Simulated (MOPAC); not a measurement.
**MNDOD run of C2H2FI (SMILES C=C(F)I)**

What is the vertical ionisation energy of C2H2FI at MNDOD? 

The results are computed with MOPAC 23.2.5.

18 further runs of the same task are left out: 18 set aside as unsound or not needed.

**1. The system as given**

C2H2FI has 6 atoms, charge 0, and is taken as a singlet. As SMILES, `C=C(F)I`. Geometry: optimised at MNDOD.

Bond lengths: C1–C2 1.354 Å, C2–F3 1.324 Å, C2–I4 2.049 Å, C1–H5 1.090 Å, C1–H6 1.088 Å. Angles: C1–C2–F3 123.2°, C1–C2–I4 122.8°, F3–C2–I4 114.0°, C2–C1–H5 123.5°, C2–C1–H6 122.3°, H5–C1–H6 114.2°.

**2. The harmonic vibrations at MNDOD**

c2h2fi.mop

```
mndod thermo(200,600,200) force aux(precision=9) threads=1
C2H2FI, MNDOD

C      0.575013 +1     0.090258 +1     0.559332 +1
C     -0.471588 +1     0.000783 +1    -0.294246 +1
F     -1.663564 +1     0.516461 +1    -0.035298 +1
I     -0.349400 +1    -0.947966 +1    -2.105805 +1
H      0.521877 +1     0.592333 +1     1.524924 +1
H      1.548866 +1    -0.339445 +1     0.332228 +1
```

The run is started by

```console
mopac c2h2fi.mop
```

c2h2fi.out:

```text
MOPAC v23.2.5
MNDOD CALCULATION RESULTS
[...]
           Empirical Formula: C2 H2 F I  =     6 atoms
      MOLECULAR POINT GROUP   :   Cs
[...]
 DIPOLE           X         Y         Z       TOTAL
 POINT-CHG.    -1.027    -1.747    -0.000     2.027
 HYBRID        -0.701     1.117     0.000     1.319
 SUM           -1.728    -0.631     0.000     1.840
          GRADIENT NORM =   0.11557
[...]
          ZERO POINT ENERGY      23.157 KCAL/MOL
[...]
 FREQUENCY           281.94         C 1 -- C 2         +21.7% (265.5%)      0.0%
[...]
 FREQUENCY           365.74         C 1 -- I 4         +27.2% (165.1%)     66.4%
[...]
 FREQUENCY          1523.97         C 1 -- H 6         +22.6% ( 63.6%)      2.5%
[...]
 FREQUENCY          1853.92         C 1 -- C 2         +35.5% ( 90.5%)     91.2%
[...]
 FREQUENCY          3400.01         C 1 -- H 5         +68.9% ( 85.5%)     99.1%
[...]
 FREQUENCY          3430.86         C 1 -- H 6         +70.4% ( 83.7%)     98.3%
[...]
   TEMP. (K)   PARTITION FUNCTION   H.O.F.    ENTHALPY  HEAT CAPACITY ENTROPY
                                   KCAL/MOL   CAL/MOLE    CAL/K/MOL  CAL/K/MOL
 298.00  VIB.     0.2007D+01                   860.3956     7.2071     4.2719
         ROT.     0.1276D+06                   888.3052     2.9809    26.3452
         INT.     0.2562D+06                  1748.7008    10.1880    30.6171
         TRA.     0.2180D+28                  1480.5087     4.9681    41.3313
         TOT.                      -15.564    3229.2095    15.1562    71.9484
 200.00  VIB.     0.1312D+01                   289.4868     4.3524     1.9866
         ROT.     0.7018D+05                   596.1780     2.9809    25.1565
[...]
           FORCE CONSTANT IN CARTESIAN COORDINATES (Millidynes/A)
    ATOM   CHEMICAL       X               Y               Z
   NUMBER   SYMBOL  FORCE CONSTANT  FORCE CONSTANT  FORCE CONSTANT
      1       C       14.450619       10.129580        2.201674
      2       C       14.487101       10.515522        1.676404
      3       F        4.622341        8.902753        0.337459
      4       I        1.331137        2.846678        0.102044
      5       H        2.597060        4.672045        0.366567
      6       H        2.517433        4.819425        0.377697
[...]
 * JOB ENDED NORMALLY *
[...]
```

Run time: 0.1 s. Hardware: 1 thread of Arm Neoverse V2, shared host.

**3. The doublet cation: a single-point energy at MNDOD**

calc.mop

```
MNDOD CHARGE=1 DISP 1SCF DOUBLET UHF AUX(PRECISION=9) THREADS=1
C2H2FI energy

C 0.575013 1 0.090258 1 0.559332 1
C -0.471588 1 0.000783 1 -0.294246 1
F -1.663564 1 0.516461 1 -0.035298 1
I -0.349400 1 -0.947966 1 -2.105805 1
H 0.521877 1 0.592333 1 1.524924 1
H 1.548866 1 -0.339445 1 0.332228 1
```

The run is started by

```console
mopac calc.mop
```

calc.out (excerpt; [...] marks lines left out):

```text
MOPAC v23.2.5
MNDOD CALCULATION RESULTS
[...]
           Empirical Formula: C2 H2 F I  =     6 atoms
      MOLECULAR POINT GROUP   :   Cs
[...]
     SCF FIELD WAS ACHIEVED
[...]
                              SUM =        196.72243 KCAL/MOL = FINAL HEAT OF FORMATION
          TOTAL ENERGY            =       -983.85525 EV
          ELECTRONIC ENERGY       =      -2318.57600 EV
          CORE-CORE REPULSION     =       1334.72075 EV
          COSMO AREA              =        112.52 SQUARE ANGSTROMS
          COSMO VOLUME            =         99.88 CUBIC ANGSTROMS
          IONIZATION POTENTIAL    =         15.344460 EV
          ALPHA SOMO LUMO (EV)    =        -15.780 -6.542
          BETA  SOMO LUMO (EV)    =        -15.344 -9.029
          NO. OF ALPHA ELECTRONS  =         12
          NO. OF BETA  ELECTRONS  =         11
          MOLECULAR WEIGHT        =        171.9407         POINT GROUP:  Cs
[...]
                             CARTESIAN COORDINATES
   1    C        0.575013000     0.090258000     0.559332000
   2    C       -0.471588000     0.000783000    -0.294246000
   3    F       -1.663564000     0.516461000    -0.035298000
   4    I       -0.349400000    -0.947966000    -2.105805000
   5    H        0.521877000     0.592333000     1.524924000
   6    H        1.548866000    -0.339445000     0.332228000
           Empirical Formula: C2 H2 F I  =     6 atoms
      MOLECULAR POINT GROUP   :   Cs
[...]
              NET ATOMIC CHARGES AND DIPOLE CONTRIBUTIONS
  ATOM NO.   TYPE          CHARGE      No. of ELECS.   s-Pop       p-Pop       d-Pop
    1          C           0.116883        3.8831     1.24598     2.63714
    2          C          -0.168645        4.1686     1.24999     2.91866
    3          F          -0.110120        7.1101     1.87505     5.23507
    4          I           0.939375        6.0606     1.92194     4.10135     0.03734
    5          H           0.126543        0.8735     0.87346
    6          H           0.095964        0.9040     0.90404
 DIPOLE           X         Y         Z       TOTAL
 POINT-CHG.     3.068    -1.248    -0.508     3.350
 HYBRID        -0.171     0.578     1.041     1.203
 SUM            2.897    -0.670     0.534     3.021
[...]
                    (S**2)  =    0.846799
[...]
 * JOB ENDED NORMALLY *
[...]
```

Run time: 0.04 s. Hardware: 1 thread of Arm Neoverse V2, shared host.

**4. What came out**

At MNDOD:

```
                                          quantity           value
                   run 2, MNDOD: heat of formation  -15.6 kcal/mol
          run 2, MNDOD: lowest harmonic wavenumber        282 cm⁻¹
         run 2, MNDOD: highest harmonic wavenumber       3431 cm⁻¹
                   run 2, MNDOD: zero-point energy     96.9 kJ/mol
                      doublet cation: total energy    -36.15601 Eh
        doublet cation: HOMO energy (over α and β)       -15.34 eV
        doublet cation: LUMO energy (over α and β)        -9.03 eV
                 doublet cation: heat of formation  196.7 kcal/mol
                              doublet cation: ⟨S²⟩           0.847
vertical ionisation energy (to the doublet cation)        9.206 eV
```

What this shows: Removing an electron at fixed nuclei costs 9.21 eV (888 kJ/mol). All 12 modes (run 2, MNDOD) are real, so the shape is a minimum at this level.
